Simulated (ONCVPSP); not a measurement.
**Pseudopotential generation for nickel: ONCV, LDA (Perdew-Wang 92)**

Do these settings give a usable potential? It is generated, then checked for transferability, scattering, ghosts and hardness.

The numbers are computed with ONCVPSP 4.0.1.1 (patched build) (LDA (Perdew-Wang 92), scalar-relativistic, spin-unpolarised reference atom).

### Step 1. Settings

The settings as typed:

```
element                 : nickel (Ni, Z = 28)
type                    : optimised norm-conserving Vanderbilt (ONCV)
frozen core             : [Ne]
valence charge          : 18
reference configuration : 3s2 3p6 3d8 4s2
partial waves           : 3s+4s: rc 1.10 bohr, ncon 4, nbas 9, qcut 12.3 1/bohr, 2 projectors; 3p: rc 1.20 bohr, ncon 5, nbas 8, qcut 15.4 1/bohr, 2 projectors, debl 3.3 Ha; 3d: rc 1.45 bohr, ncon 3, nbas 8, qcut 10.3 1/bohr, 1 projector; f scattering state at 0.06 Ha: rc 1.30 bohr, ncon 4, nbas 8, qcut 9.4 1/bohr, 1 projector
local potential         : polynomial inside 0.80 bohr (lpopt 5, dvloc0 3 Ha)
core correction         : not asked for
```

### Step 2. The generation run

Contents of Ni.dat:

```
# ATOM AND REFERENCE CONFIGURATION
# atsym  z   nc   nv     iexc    psfile
  Ni 28.00    3    4  -001012      upf
#
#   n    l    f
    1    0    2.00
    2    0    2.00
    2    1    6.00
    3    0    2.00
    3    1    6.00
    3    2    8.00
    4    0    2.00
#
# PSEUDOPOTENTIAL AND OPTIMIZATION
# lmax
    3
#
#   l,   rc,      ep,       ncon, nbas, qcut
    0    1.10    0.00    4    9   12.30
    1    1.20    0.00    5    8   15.40
    2    1.45    0.00    3    8   10.30
    3    1.30    0.06    4    8    9.40
#
# LOCAL POTENTIAL
# lloc, lpopt,  rc(5),   dvloc0
    4    5    0.80    3.00
#
# VANDERBILT-KLEINMAN-BYLANDER PROJECTORs
# l, nproj, debl
    0    2    3.90
    1    2    3.30
    2    1    2.10
    3    1    1.00
#
# MODEL CORE CHARGE
# icmod, fcfact, rcfact
    0    0.00    0.00
#
# LOG DERIVATIVE ANALYSIS
# epsh1, epsh2, depsh
   -6.00    5.00    0.04
#
# OUTPUT GRID
# rlmax, drl
    6.00    0.01
#
# TEST CONFIGURATIONS
# ncnf
    4
# nvcnf
#   n    l    f
    4
    3    0    2.00
    3    1    6.00
    3    2    8.00
    4    0    1.00
#
    4
    3    0    2.00
    3    1    6.00
    3    2    8.00
    4    0    0.00
#
    4
    3    0    2.00
    3    1    6.00
    3    2    7.00
    4    0    0.00
#
    4
    3    0    2.00
    3    1    6.00
    3    2    8.50
    4    0    1.50
#
```

Run with:

```console
$ oncvpsp.x < Ni.dat > Ni.out
```

Output in Ni.out (without the consistency checks and plot data):

```text
ONCVPSP  (Optimized Norm-Conservinng Vanderbilt PSeudopotential)
scalar-relativistic version 4.0.1.1, modified

#   n    l    f        energy (Ha)
    1    0    2.00    -3.0116500E+02
    2    0    2.00    -3.6008068E+01
    2    1    6.00    -3.1022103E+01
    3    0    2.00    -4.0608346E+00
    3    1    6.00    -2.6187495E+00
    3    2    8.00    -3.3590010E-01
    4    0    2.00    -2.1533508E-01

Reference configufation results
  iterations    33
  all-electron total energy (Ha)   -1.51806003D+03

Begin loop to  construct optimized pseudo wave functions
and semi-local pseudopoentials for all angular momenta

Calculating optimized projector #   1

 for l=   0

    Fraction of norm inside rc  0.895378
    Optimizing pswf for qcut=  12.31 a_B^-1,  ecut=  75.73 Ha
    Residual kinetic energy error=  3.91D-07 Ha

    Energy error per electron        Cutoff
         Ha          eV             Ha
         0.01000     0.27211       39.41
         0.00100     0.02721       50.84
         0.00010     0.00272       59.94
         0.00001     0.00027       66.83

Calculating optimized projector #   2

 for l=   0

    Fraction of norm inside rc  0.030135
    Optimizing pswf for qcut=  12.31 a_B^-1,  ecut=  75.73 Ha
    Residual kinetic energy error=  1.52D-07 Ha

    Energy error per electron        Cutoff
         Ha          eV             Ha
         0.01000     0.27211       25.40
         0.00100     0.02721       41.94
         0.00010     0.00272       53.89
         0.00001     0.00027       62.99

   Wellstate for l =  1  n =  5
     eigenvalue =   0.6813
     asymptotic potential =   1.1813
     half-point radius =  5.2040

Calculating optimized projector #   1

 for l=   1

    Fraction of norm inside rc  0.900452
    Optimizing pswf for qcut=  15.38 a_B^-1,  ecut= 118.31 Ha
    Residual kinetic energy error=  1.16D-08 Ha

    Energy error per electron        Cutoff
         Ha          eV             Ha
         0.01000     0.27211       30.67
         0.00100     0.02721       42.67
         0.00010     0.00272       76.39
         0.00001     0.00027       91.01

Calculating optimized projector #   2

 for l=   1

    Fraction of norm inside rc  0.027674
    Optimizing pswf for qcut=  15.38 a_B^-1,  ecut= 118.31 Ha
    Residual kinetic energy error=  8.98D-10 Ha

    Energy error per electron        Cutoff
         Ha          eV             Ha
         0.01000     0.27211       21.98
         0.00100     0.02721       31.11
         0.00010     0.00272       39.69
         0.00001     0.00027       73.60

Calculating optimized projector #   1

 for l=   2

    Fraction of norm inside rc  0.818966
    Optimizing pswf for qcut=  10.30 a_B^-1,  ecut=  53.03 Ha
    Residual kinetic energy error=  8.59D-06 Ha

    Energy error per electron        Cutoff
         Ha          eV             Ha
         0.01000     0.27211       36.85
         0.00100     0.02721       43.08
         0.00010     0.00272       47.98
         0.00001     0.00027       53.90

   Wellstate for l =  3  n =  4
     eigenvalue =   0.0600
     asymptotic potential =   0.5600
     half-point radius = 44.1497

Calculating optimized projector #   1

 for l=   3

    Fraction of norm inside rc  0.000000
    Optimizing pswf for qcut=   9.41 a_B^-1,  ecut=  44.30 Ha
    Residual kinetic energy error=  2.39D-10 Ha

    Energy error per electron        Cutoff
         Ha          eV             Ha
         0.01000     0.27211        0.02
         0.00100     0.02721        0.10
         0.00010     0.00272        0.27
         0.00001     0.00027        0.64

Construct Vanderbilt / Kleinmman-Bylander projectors

B matrix Hermiticity error, ll=   0
   1   2    4.2967E-04

  Orthonormal projector coefficients  1.9370E+01  2.1784E+00

B matrix Hermiticity error, ll=   1
   1   2   -3.0014E-04

  Orthonormal projector coefficients  5.3645E+00  1.9973E-01

Pseudoatom total energy -164.795516

Diagnostic tests using Vanderbilt-Kleinman-Bylander pseudopotentials
  1 or more projectors used as specified by nproj input data

   l    rcore       rmatch      e in        delta e   norm test  slope test

   0   1.1027788   1.1362616  -4.0608346   0.0000030   1.0002116   1.0002124
   0   1.1027788   1.1362616  -0.2153351   0.0000092   1.0000786   1.0000643

   1   1.2063078   1.2429339  -2.6187495   0.0000397   1.0001649   1.0001886
   1   1.2063078   1.2429339   0.6812505   0.0001558   1.0003609   1.0003609

   2   1.4520967   1.4961855  -0.3359001  -0.0000492   0.9999792   0.9999307

   3   1.3038628   1.3434509   0.0600000   0.0000479   1.0000024   1.0000024

 Testing for bound ghosts
   n   l    E NL Schr. Eq   E Basis Diag.   E Cutoff

   1   0       -4.060832       -4.060817    287.65
   2   0       -0.215326        0.067553    287.65

   2   1       -2.618710       -2.618679    208.70

   3   2       -0.335949       -0.334053    122.58

 Testing for highly-localized positive-energy ghosts
       l    <radius>/rc     E Basis Diag.   E Cutoff

Test configuration 0

   n   l     f        eae           eps        diff
   1   0  2.0000 -301.16499621
   2   0  2.0000  -36.00806778
   2   1  6.0000  -31.02210308
   3   0  2.0000   -4.06083458   -4.06083160    2.98D-06
   3   1  6.0000   -2.61874951   -2.61870977    3.97D-05
   3   2  8.0000   -0.33590010   -0.33594931   -4.92D-05
   4   0  2.0000   -0.21533508   -0.21532590    9.19D-06

    Total energies and differences
      AE_ref= -1.51806003D+03  AE_tst= -1.51806003D+03  dif=  0.00D+00
      PS_ref= -1.64795516D+02  PS_tst= -1.64795516D+02  dif= -4.55D-13
      PSP excitation error=  4.55D-13

Test configuration 1

   n   l     f        eae           eps        diff
   1   0  2.0000 -301.50453291
   2   0  2.0000  -36.34041251
   2   1  6.0000  -31.35507187
   3   0  2.0000   -4.39856387   -4.39876995   -2.06D-04
   3   1  6.0000   -2.95686622   -2.95690657   -4.03D-05
   3   2  8.0000   -0.67117590   -0.67187729   -7.01D-04
   4   0  1.0000   -0.49632983   -0.49613590    1.94D-04

    Total energies and differences
      AE_ref= -1.51806003D+03  AE_tst= -1.51770746D+03  dif=  3.53D-01
      PS_ref= -1.64795516D+02  PS_tst= -1.64442991D+02  dif=  3.53D-01
      PSP excitation error=  5.25D-05

Test configuration 2

   n   l     f        eae           eps        diff
   1   0  2.0000 -301.89807023
   2   0  2.0000  -36.72270517
   2   1  6.0000  -31.73833666
   3   0  2.0000   -4.78763583   -4.78856109   -9.25D-04
   3   1  6.0000   -3.34620687   -3.34673627   -5.29D-04
   3   2  8.0000   -1.05508246   -1.05692903   -1.85D-03

    Total energies and differences
      AE_ref= -1.51806003D+03  AE_tst= -1.51705871D+03  dif=  1.00D+00
      PS_ref= -1.64795516D+02  PS_tst= -1.63794560D+02  dif=  1.00D+00
      PSP excitation error=  3.63D-04

Test configuration 3

   n   l     f        eae           eps        diff
   1   0  2.0000 -302.64992471
   2   0  2.0000  -37.49529491
   2   1  6.0000  -32.50886414
   3   0  2.0000   -5.51529643   -5.52035484   -5.06D-03
   3   1  6.0000   -4.06588002   -4.07044266   -4.56D-03
   3   2  7.0000   -1.74158158   -1.74025270    1.33D-03

    Total energies and differences
      AE_ref= -1.51806003D+03  AE_tst= -1.51566947D+03  dif=  2.39D+00
      PS_ref= -1.64795516D+02  PS_tst= -1.62404252D+02  dif=  2.39D+00
      PSP excitation error= -6.97D-04

Test configuration 4

   n   l     f        eae           eps        diff
   1   0  2.0000 -301.06570018
   2   0  2.0000  -35.89706351
   2   1  6.0000  -30.91228645
   3   0  2.0000   -3.96151107   -3.96005737    1.45D-03
   3   1  6.0000   -2.52197111   -2.52037807    1.59D-03
   3   2  8.5000   -0.25195330   -0.25227506   -3.22D-04
   4   0  1.5000   -0.19360913   -0.19330419    3.05D-04

    Total energies and differences
      AE_ref= -1.51806003D+03  AE_tst= -1.51810433D+03  dif= -4.43D-02
      PS_ref= -1.64795516D+02  PS_tst= -1.64840010D+02  dif= -4.45D-02
      PSP excitation error=  1.96D-04
```

Wall time 5.6 s (1 thread of Neoverse-N1, shared host).

Partial waves on a coarse radial grid (AE all-electron, PS pseudo):

| r (bohr) | 3d AE | 3d PS |
| --- | --- | --- |
| 0.072 | 0.0443 | 0.0044 |
| 0.145 | 0.2040 | 0.0340 |
| 0.217 | 0.4113 | 0.1062 |
| 0.290 | 0.6105 | 0.2294 |
| 0.362 | 0.7673 | 0.3927 |
| 0.435 | 0.8783 | 0.5821 |
| 0.507 | 0.9444 | 0.7678 |
| 0.580 | 0.9752 | 0.9295 |
| 0.652 | 0.9787 | 1.0438 |
| 0.725 | 0.9631 | 1.1042 |
| 0.798 | 0.9346 | 1.1099 |
| 0.870 | 0.8984 | 1.0713 |
| 0.942 | 0.8577 | 1.0037 |
| 1.015 | 0.8141 | 0.9213 |
| 1.088 | 0.7697 | 0.8381 |
| 1.160 | 0.7264 | 0.7638 |
| 1.232 | 0.6842 | 0.7006 |
| 1.305 | 0.6430 | 0.6479 |
| 1.378 | 0.6036 | 0.6042 |
| 1.450 | 0.5667 | 0.5667 |
| 1.522 | 0.5318 | 0.5318 |
| 1.595 | 0.4984 | 0.4984 |
| 1.668 | 0.4670 | 0.4670 |
| 1.740 | 0.4380 | 0.4380 |
| 1.812 | 0.4107 | 0.4107 |
| 1.885 | 0.3849 | 0.3849 |

### Step 3. The configuration tests of the same run

Excitation and ionisation energies from 3s2 3p6 3d8 4s2, with the error of the potential.

| valence configuration | charge | ΔE all-electron (eV) | error AE − PS (meV) |
| --- | --- | --- | --- |
| 3s2 3p6 3d8 4s1 | +1 | 9.594 | +1.4 |
| 3s2 3p6 3d8 4s0 | +2 | 27.247 | +9.9 |
| 3s2 3p6 3d7 4s0 | +3 | 65.051 | -19 |
| 3s2 3p6 3d8.5 4s1.5 | 0 | -1.205 | +5.3 |

### Step 4. Logarithmic derivatives

Taken from the files of the generation run. The phase is arctan(r·R′/R) of the radial function R, unwrapped, with energies in Ha. A pole is an energy at which the radial function vanishes at the test radius. The pseudo phase is shifted by a multiple of π to meet the all-electron one at the reference energy. Levels narrower than the energy grid can be missing from the poles. The last column is the largest difference on the grid between −0.5 and +0.5 Ha.

```tsv
channel	radius (bohr)	reference (Ha)	poles AE	poles PS	window around the reference with phases within 0.05 rad (Ha)	largest difference near zero (rad)
s	1.12	-0.22	-2.68	-2.68	the whole range	0.000
p	1.22	-2.62	-1.66	-1.66	the whole range	0.000
d	1.47	-0.34	0.22	0.24	below 1.2	0.016
f	1.32	0.06	none	none	the whole range	0.000
```

Phases (rad) along the scan:

```
E (Ha)    d AE    d PS    p AE    p PS
 -5.96   1.327   1.328   1.132   1.132
 -5.40   1.312   1.313   1.058   1.058
 -4.84   1.293   1.294   0.935   0.935
 -4.28   1.270   1.271   0.687   0.687
 -3.72   1.239   1.242   0.092   0.092
 -3.16   1.198   1.201  -0.808  -0.808
 -2.60   1.137   1.142  -1.278  -1.278
 -2.04   1.035   1.043  -1.486  -1.486
 -1.48   0.815   0.831  -1.605  -1.605
 -0.92   0.103   0.127  -1.689  -1.689
 -0.36  -1.129  -1.129  -1.760  -1.760
  0.20  -1.562  -1.553  -1.829  -1.829
  0.76  -1.766  -1.740  -1.906  -1.906
  1.32  -1.948  -1.884  -2.001  -2.001
  1.88  -2.204  -2.050  -2.130  -2.130
  2.44  -2.696  -2.302  -2.322  -2.322
  3.00  -3.483  -2.743  -2.627  -2.627
  3.56  -4.031  -3.383  -3.080  -3.080
  4.12  -4.291  -3.892  -3.567  -3.568
  4.68  -4.431  -4.171  -3.924  -3.925
```

### Step 5. Plane-wave cutoff and ghosts

From the same output: the cutoffs (Ha) at which the residual kinetic energy of the hardest occupied pseudo-wave falls to 1 and 0.1 mHa per electron are 51 Ha and 76 Ha.

The program's own ghost test: no bound ghost flagged; no localised positive-energy state flagged.

Cutoff (Ha) at which the first wave of each channel reaches a given error (Ha per electron):

```csv
error,s,p,d,f
1.0e-02,39.4,30.7,36.8,0.0
3.2e-03,45.5,34.9,40.3,0.0
1.0e-03,50.8,42.7,43.1,0.1
3.2e-04,56.0,66.8,45.9,0.2
1.0e-04,59.9,76.4,48.0,0.3
3.2e-05,63.5,84.7,50.0,0.4
1.0e-05,66.8,91.0,53.9,0.6
```

### Step 6. Outcome

| quantity | value |
| --- | --- |
| cutoffs for 1 and 0.1 mHa per electron, occupied waves | 51 Ha and 76 Ha |
| bound ghosts | none found |
| GHOST(+) flags | none at low energy |
| largest test error (AE − PS) | -19 meV, for 3s2 3p6 3d7 4s0 |
| largest phase difference near zero energy, channels read | 0.016 rad |

In words: By total energies transferability is good: the largest error is 19 meV on 65.1 eV, for 3s2 3p6 3d7 4s0. The potential is hard: the looser tolerance needs 51 Ha. At the looser tolerance the 3s wave is the slowest; 3d needs 43 Ha. The program's ghost test flags no bound state. Near zero energy the phases of the channels with partial waves agree within 0.016 rad. All of this concerns the isolated atom, not yet a solid.
